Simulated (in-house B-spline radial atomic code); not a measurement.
# Os⁶³⁺: excited configurations

Aim: the energies of several excited configurations of Os⁶³⁺ above a reference configuration, each from its own self-consistent run.

Method: Dirac-Hartree-Fock, average of configuration, Fermi nucleus, basis-set limit. Code: in-house B-spline radial atomic code version 1.

### 1 The atom as given

```
element       : osmium (Z = 76)
charge        : +63
electrons     : 13
configuration : [Ne] 3s2 3p1
Hamiltonian   : Dirac-Coulomb
nucleus       : Fermi, rms radius 5.413 fm
```

The outer shells:

[Ne] 3s2 3p1
```
[Ne] core
3s [↑↓]
3p [↑ ][  ][  ]
```

The boxes draw the filling by Hund's rule, which heavy ions in jj coupling don't follow; these runs average over all states of the configuration.

The run's settings:

```ini
Z = 76
electrons = 13.0
configuration = [Ne] 3s2 3p1
hamiltonian = dirac
method = hf
spin_polarised = False
nucleus = fermi
rms_radius = 5.4126
mass_number = 192
atomic_mass = 191.961478765
speed_of_light = 137.035999084
```

From the earlier run of the reference: total energy -12559.867566 hartree. Levels, eight at most:

```csv
orbital,occupation,energy (eV),<r> (bohr)
1s1/2,2,-79716.1,0.01772
2s1/2,2,-18163.3,0.07313
2p1/2,2,-17636.9,0.06047
2p3/2,4,-16057.8,0.06828
3s1/2,2,-7356.61,0.1775
3p1/2,0.333333,-7196.60,0.1664
3p3/2,0.666667,-6777.21,0.1779
```

### 2 [He] 2s2 2p5 3s2 3p1 6s1

The settings differ from step 1 so:

```diff
@@ -2,3 +2,3 @@
 electrons = 13.0
-configuration = [Ne] 3s2 3p1
+configuration = [He] 2s2 2p5 3s2 3p1 6s1
 hamiltonian = dirac
```

The program writes no log. Results of the run, from its result record (rounded, main fields):

```text
status: converged
iterations: 7
energy [hartree]: {"total": -12012.8199052, "kinetic": 14106.6904234, "nuclear": -26911.6071124, "coulomb": 924.217194458, "exact_exchange": -132.120410537}
breit [hartree]: {"gaunt": 15.05701, "retardation": -1.296456, "frequency_dependence": -0.2659061}
qed [hartree]: {"self_energy": 15.33119, "uehling": -3.005976, "wichmann_kroll": 0.1240247}
recoil [hartree]: 0.02654789
total_with_corrections [hartree]: -11986.8494693
orbitals [hartree, bohr; first row names the columns]:
  - ["name", "occ", "eps", "<r>"]
  - ["1s1/2", 2.0, -2945.3885, 0.017711]
  - ["2s1/2", 2.0, -677.21096, 0.072824]
  - ["2p1/2", 1.6667, -659.8259, 0.060111]
  - ["2p3/2", 3.3333, -601.18419, 0.067846]
  - ["3s1/2", 2.0, -275.22754, 0.176]
  - ["3p1/2", 0.33333, -269.72126, 0.16478]
  - ["3p3/2", 0.66667, -253.95569, 0.17612]
  - ["6s1/2", 1.0, -62.201028, 0.77105]
sum_r [bohr^k]: {"-1": 354.1355, "1": 1.802791, "2": 0.80982}
energy_minus_base [hartree]: 547.047661
energy_minus_base_with_corrections [hartree]: 545.828517
```

It took 0.4 s on 1 thread, shared host.

energy_minus_base is the energy less that of the reference run.

Radial density 4πr²n(r) and radial functions P(r) = rR(r):

```csv
r (bohr),4πr²n,2p3/2,3p3/2,6s1/2
0.00154,16.80,0.0273,0.0159,0.1658
0.00229,29.02,0.0570,0.0331,0.2153
0.00339,47.12,0.1161,0.0673,0.2689
0.00502,70.58,0.2323,0.1344,0.3169
0.00743,93.89,0.4509,0.2598,0.3377
0.0110,105.8,0.8391,0.4798,0.2960
0.0163,97.27,1.4683,0.8260,0.1478
0.0242,81.48,2.3470,1.2727,-0.1246
0.0358,89.89,3.2629,1.6170,-0.4242
0.0530,107.6,3.7244,1.4091,-0.4778
0.0785,74.89,3.1798,0.1674,0.0051
0.116,31.75,1.7809,-1.7389,0.6430
0.172,23.78,0.5299,-2.6500,0.1809
0.255,8.184,0.0625,-1.6102,-0.8437
0.378,0.5289,0.0019,-0.3550,0.4714
0.560,0.2028,0.0000,-0.0196,0.4477
0.830,2.305,0.0000,-0.0002,-1.5182
1.23,0.1868,0.0000,0.0000,-0.4321
1.82,8.481e-05,0.0000,0.0000,-0.0092
2.70,1.118e-09,0.0000,0.0000,0.0000
```

On the record's full grid the radial density has clear maxima near r = 0.011, 0.053, 0.46, 0.83 bohr.

X-ray form factor of the spherical density:

```csv
sinθ/λ (1/Å),f (electrons)
0,13.000
0.1,12.941
0.2,12.776
0.3,12.533
0.4,12.252
0.6,11.719
0.8,11.334
1,11.041
1.4,10.294
1.8,9.354
2.5,7.906
4,5.628
6,3.771
```

### 3 Configuration [He] 2s2 2p5 3s2 3p1 4s1

The settings differ from step 2 so:

```diff
@@ -2,3 +2,3 @@
 electrons = 13.0
-configuration = [He] 2s2 2p5 3s2 3p1 6s1
+configuration = [He] 2s2 2p5 3s2 3p1 4s1
 hamiltonian = dirac
```

Main fields:

```text
status: converged
iterations: 7
energy [hartree]: {"total": -12096.928317, "kinetic": 14206.0215086, "nuclear": -27118.8799137, "coulomb": 948.735386672, "exact_exchange": -132.805298513}
breit [hartree]: {"gaunt": 15.1363, "retardation": -1.308138, "frequency_dependence": -0.2649041}
qed [hartree]: {"self_energy": 15.40297, "uehling": -3.01922, "wichmann_kroll": 0.124554}
recoil [hartree]: 0.02676541
total_with_corrections [hartree]: -12070.829995
orbitals [hartree, bohr; first row names the columns]:
  - ["name", "occ", "eps", "<r>"]
  - ["1s1/2", 2.0, -2943.0548, 0.017711]
  - ["2s1/2", 2.0, -675.21943, 0.072833]
  - ["2p1/2", 1.6667, -657.7349, 0.060127]
  - ["2p3/2", 3.3333, -599.1299, 0.067865]
  - ["3s1/2", 2.0, -273.63808, 0.17613]
  - ["3p1/2", 0.33333, -268.02464, 0.16494]
  - ["3p3/2", 0.66667, -252.29484, 0.17632]
  - ["4s1/2", 1.0, -146.31096, 0.32786]
sum_r [bohr^k]: {"-1": 356.8629, "1": 1.36015, "2": 0.2662841}
energy_minus_base [hartree]: 462.939249
energy_minus_base_with_corrections [hartree]: 461.847991
```

Wall time 0.29 s (1 thread, shared host).

### 4 Run with [Ne] 3s1 3p2

The settings differ from step 3 so:

```diff
@@ -2,3 +2,3 @@
 electrons = 13.0
-configuration = [He] 2s2 2p5 3s2 3p1 4s1
+configuration = [Ne] 3s1 3p2
 hamiltonian = dirac
```

Main fields:

```text
status: converged
iterations: 7
energy [hartree]: {"total": -12543.312154, "kinetic": 14661.7109498, "nuclear": -28121.360936, "coulomb": 1063.89329034, "exact_exchange": -147.555458081}
breit [hartree]: {"gaunt": 16.54777, "retardation": -1.500847, "frequency_dependence": -0.3326652}
qed [hartree]: {"self_energy": 15.13723, "uehling": -2.954544, "wichmann_kroll": 0.1220602}
recoil [hartree]: 0.02632116
total_with_corrections [hartree]: -12516.2668224
orbitals [hartree, bohr; first row names the columns]:
  - ["name", "occ", "eps", "<r>"]
  - ["1s1/2", 2.0, -2929.2003, 0.017722]
  - ["2s1/2", 2.0, -667.1263, 0.073206]
  - ["2p1/2", 2.0, -647.99362, 0.06047]
  - ["2p3/2", 4.0, -589.97307, 0.068286]
  - ["3s1/2", 1.0, -270.84793, 0.17739]
  - ["3p1/2", 0.66667, -264.09346, 0.16644]
  - ["3p3/2", 1.3333, -248.64856, 0.17795]
sum_r [bohr^k]: {"-1": 370.0526, "1": 1.101559, "2": 0.1516104}
energy_minus_base [hartree]: 16.5554117
energy_minus_base_with_corrections [hartree]: 16.4111636
```

Wall time 0.25 s (1 thread, shared host).

### 5 Run with [Ne] 3s1 3p1 6f1

The settings differ from step 4 so:

```diff
@@ -2,3 +2,3 @@
 electrons = 13.0
-configuration = [Ne] 3s1 3p2
+configuration = [Ne] 3s1 3p1 6f1
 hamiltonian = dirac
```

Main fields:

```text
status: converged
iterations: 7
energy [hartree]: {"total": -12347.0318498, "kinetic": 14443.7588708, "nuclear": -27651.159142, "coulomb": 1004.80121704, "exact_exchange": -144.432795605}
breit [hartree]: {"gaunt": 16.18373, "retardation": -1.438689, "frequency_dependence": -0.3204073}
qed [hartree]: {"self_energy": 15.11207, "uehling": -2.954088, "wichmann_kroll": 0.1220201}
recoil [hartree]: 0.02624015
total_with_corrections [hartree]: -12320.3009823
orbitals [hartree, bohr; first row names the columns]:
  - ["name", "occ", "eps", "<r>"]
  - ["1s1/2", 2.0, -2935.1013, 0.01772]
  - ["2s1/2", 2.0, -671.82578, 0.073132]
  - ["2p1/2", 2.0, -652.86863, 0.060408]
  - ["2p3/2", 4.0, -594.70851, 0.068206]
  - ["3s1/2", 1.0, -273.69479, 0.17681]
  - ["3p1/2", 0.33333, -267.42032, 0.16575]
  - ["3p3/2", 0.66667, -251.85341, 0.17717]
  - ["6f5/2", 0.42857, -57.607936, 0.73814]
  - ["6f7/2", 0.57143, -57.420456, 0.74104]
sum_r [bohr^k]: {"-1": 363.8658, "1": 1.665312, "2": 0.736714}
energy_minus_base [hartree]: 212.835716
energy_minus_base_with_corrections [hartree]: 212.377004
```

Run time: 0.44 s. Hardware: 1 thread, shared host.

### 6 Run with [He] 2s2 2p5 3s2 3p1 6f1

The settings differ from step 5 so:

```diff
@@ -2,3 +2,3 @@
 electrons = 13.0
-configuration = [Ne] 3s1 3p1 6f1
+configuration = [He] 2s2 2p5 3s2 3p1 6f1
 hamiltonian = dirac
```

Main fields:

```text
status: converged
iterations: 7
energy [hartree]: {"total": -12008.2198652, "kinetic": 14096.3347819, "nuclear": -26897.4288896, "coulomb": 924.855091625, "exact_exchange": -131.980849043}
breit [hartree]: {"gaunt": 15.02966, "retardation": -1.292498, "frequency_dependence": -0.2662159}
qed [hartree]: {"self_energy": 15.30296, "uehling": -3.000753, "wichmann_kroll": 0.1238163}
recoil [hartree]: 0.02654022
total_with_corrections [hartree]: -11982.296358
orbitals [hartree, bohr; first row names the columns]:
  - ["name", "occ", "eps", "<r>"]
  - ["1s1/2", 2.0, -2945.4209, 0.01771]
  - ["2s1/2", 2.0, -677.12208, 0.072822]
  - ["2p1/2", 1.6667, -659.76893, 0.060107]
  - ["2p3/2", 3.3333, -601.11552, 0.067841]
  - ["3s1/2", 2.0, -275.10883, 0.17602]
  - ["3p1/2", 0.33333, -269.61717, 0.16479]
  - ["3p3/2", 0.66667, -253.85288, 0.17613]
  - ["6f5/2", 0.42857, -57.710651, 0.73664]
  - ["6f7/2", 0.57143, -57.518781, 0.7396]
sum_r [bohr^k]: {"-1": 353.9489, "1": 1.770102, "2": 0.76333}
energy_minus_base [hartree]: 551.647701
energy_minus_base_with_corrections [hartree]: 550.381628
```

Run time: 0.45 s. Hardware: 1 thread, shared host.

### 7 All configurations in order

| net move | configuration | energy above the reference (eV) | with Breit, QED, recoil (eV) | largest <r> (bohr) |
| --- | --- | --- | --- | --- |
| 3s → 3p | [Ne] 3s1 3p2 | 450.50 | 446.57 | 0.178 |
| 3s → 6f | [Ne] 3s1 3p1 6f1 | 5791.55 | 5779.07 | 0.741 |
| 2p → 4s | [He] 2s2 2p5 3s2 3p1 4s1 | 12597.2 | 12567.5 | 0.328 |
| 2p → 6s | [He] 2s2 2p5 3s2 3p1 6s1 | 14885.9 | 14852.8 | 0.771 |
| 2p → 6f | [He] 2s2 2p5 3s2 3p1 6f1 | 15011.1 | 14976.6 | 0.740 |

Quantum defects of the promoted electron, δ = n − ζ/√(−2ε) with ζ = 64 and ε its orbital energy in hartree:

| promotion | δ |
| --- | --- |
| 3s → 6f | 0.032 |
| 2p → 4s | 0.259 |
| 2p → 6s | 0.262 |
| 2p → 6f | 0.037 |

**Reading.** The energies run from 450.50 eV (3s → 3p) to 15011.1 eV (2p → 6f). 3 of them lie more than 2 % above the ionisation threshold that Koopmans' theorem gives (6777.21 eV), where such states can decay by emitting an electron. Of those tabulated, the defect is largest for 6s (0.26) and least for 6f (0.03); at this charge much of the defect is relativistic. Two partly filled shells share a symmetry and can mix in the average, which may lower the energy, for: 2p → 4s; 2p → 6s; 2p → 6f. These are averages over configurations, without correlation, not spectroscopic levels.
